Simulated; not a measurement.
# CoIr: the cost of one run

Method: DFT, PBE, PAW with the program's default frozen-core files, scalar-relativistic.

## Step 1: The starting structure

It takes space group P-6m2 (No. 187, hexagonal). The conventional cell has a = 2.675 Å, b = 2.675 Å, c = 4.103 Å, α = 90.00°, β = 90.00°, γ = 120.00°. Co (site symmetry -6m2) is surrounded by 6 Ir at 2.57 Å and 6 Co at 2.67 Å. Ir (site symmetry -6m2) has 6 Co at 2.57 Å and 6 Ir at 2.67 Å as nearest neighbours.

Structure file:

```cif
data_structure
_symmetry_space_group_name_H-M 'P 1'
_symmetry_Int_Tables_number 1
_cell_length_a 2.6746
_cell_length_b 2.6746
_cell_length_c 4.1025
_cell_angle_alpha 90.000
_cell_angle_beta 90.000
_cell_angle_gamma 120.000
_cell_volume 25.42
loop_
_atom_site_label
_atom_site_type_symbol
_atom_site_fract_x
_atom_site_fract_y
_atom_site_fract_z
_atom_site_occupancy
Co1 Co 0.00000 0.00000 0.00000 1
Ir1 Ir 0.66667 0.33333 0.50000 1
```

Atoms are numbered in the order of the input: Co1, Ir2.

## Step 2: Free moments from the typed start, PAW

Contents of input.yaml:

```yaml
crystal:
  lattice:
    - [2.6746398389, 0.0, 0.0]
    - [-1.3373199195, 2.3163060465, 0.0]
    - [0.0, 0.0, 4.102521]
  atoms:
    - { symbol: Co, position: [0.0, 0.0, 0.0], spin: 2.0 }
    - { symbol: Ir, position: [0.6666666667, 0.3333333333, 0.5] }
magnetization:
  spin_polarized: true
kpoints:
  mp_grid: { grid: [20, 20, 8] }
scf:
  occupations: { method: fermi_dirac, width: 0.05 }
  lower_state_search: "off"
hamiltonian:
  xc: pbe
  pseudopotentials: { kind: paw }
output:
  forces: true
  stress: true
  eigenvalues: true
```

Started as:

```
$ dft run input.yaml --threads 2 --pin off --max-ram 5120MiB --backend cpu --events-out ev --progress --plain --runs-dir out
```

Q: Estimate wall time and peak memory on 2 threads of Intel Xeon 6975P-C (Granite Rapids), shared host.

About 10 s, with a peak of 0.53 GiB.
